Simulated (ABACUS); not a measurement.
HPbNO4 in ABACUS: the effect of strain along c

The system is HPbNO4.

```
CELL_PARAMETERS angstrom
4.12042 0.00000 0.00000
0.00241 6.37027 0.00000
0.00549 2.91673 7.32474
ATOMIC_POSITIONS crystal
Pb 0.39455 0.30863 0.70725
Pb 0.89489 0.69135 0.29266
O 0.90829 0.32866 0.54369
O 0.53792 0.39076 0.19497
O 0.53483 0.11279 0.10602
O 0.83718 0.08887 0.32672
O 0.40817 0.67132 0.45624
O 0.03774 0.60924 0.80520
O 0.03429 0.88737 0.89397
O 0.33716 0.91101 0.67330
N 0.63409 0.19990 0.20730
N 0.13386 0.80012 0.79275
H 0.90366 0.21821 0.48851
H 0.40337 0.78177 0.51142
```

The cell was built by a generator and needn't be a form met in nature.

The cell isn't the ideal one: cell strained by -0.06 along c.

Alike in all runs:

| Property | Result |
| --- | --- |
| Program | ABACUS 3.10.1 |
| Task | single point |
| Functional | PBE |
| Potentials or basis | PseudoDojo NC SR 0.4.1 PBE standard |
| Cutoff | 1361 eV |
| Density cutoff | 5442 eV |
| Basis | DZP LCAO (the cutoffs set its grid) |
| k mesh | 5 × 4 × 3 |
| Occupations | fermi-dirac, width 0.05 eV |
| Spin | no spin polarisation |
| Radial cutoff of the potentials (pseudo_rcut) | 7 bohr |
| SCF threshold on the density | 1e-07 |
| Max SCF steps | 100 |
| Eigensolver | genelpa |
| Mixing | broyden |
| Mixing share | 0.7 |

| strain along c | gap on the mesh (eV) | pressure (GPa) | largest force (eV/Å) |
| --- | --- | --- | --- |
| -0.06 | 3.32 | 11.5 | 5.64 |
| -0.03 | 3.30 | 7.3 | 3.43 |
| 0 | 3.24 | 3.7 | 1.59 |
| 0.03 | 3.16 | 0.6 | 1.17 |
| 0.06 | ? | ? | ? |

Q: What does the run with strain along c 0.06 give?

A: gap on the mesh 3.08 eV; pressure -2.1 GPa; largest force 1.23 eV/Å.

Worked out: A parabola through the other rows of the gap on the mesh, of slope -4.3 eV per unit of strain along c there, extrapolates to 3.04 eV, against the run's 3.08. A parabola through the other rows of the pressure, of slope -75.2 GPa per unit of strain along c there, extrapolates to -1.9 GPa, against the run's -2.1. A parabola through the other rows of the largest force, of slope 23.7 eV/Å per unit of strain along c there, extrapolates to 1.38 eV/Å, against the run's 1.23.

Caveats: the atomic orbitals were generated for these runs and aren't a published set; spin-orbit coupling is left out, which as a rule narrows the gap of such compounds by several tenths of an eV; an odd mesh through Γ misses points on the zone boundary, where band edges often lie; the basis of atomic orbitals isn't converged, which shifts pressures, moduli and gaps; forces of over 1 eV/Å show positions far from the minimum, so gaps and moduli don't describe the material at rest.

Cost: 5 timed runs behind this (PBE single point; inputs of 14 atoms) took 32 to 38 s of wall time each (median 35 s), on 8 MPI ranks of AMD EPYC 7R43 (Zen 3). The hosts were shared with other jobs.
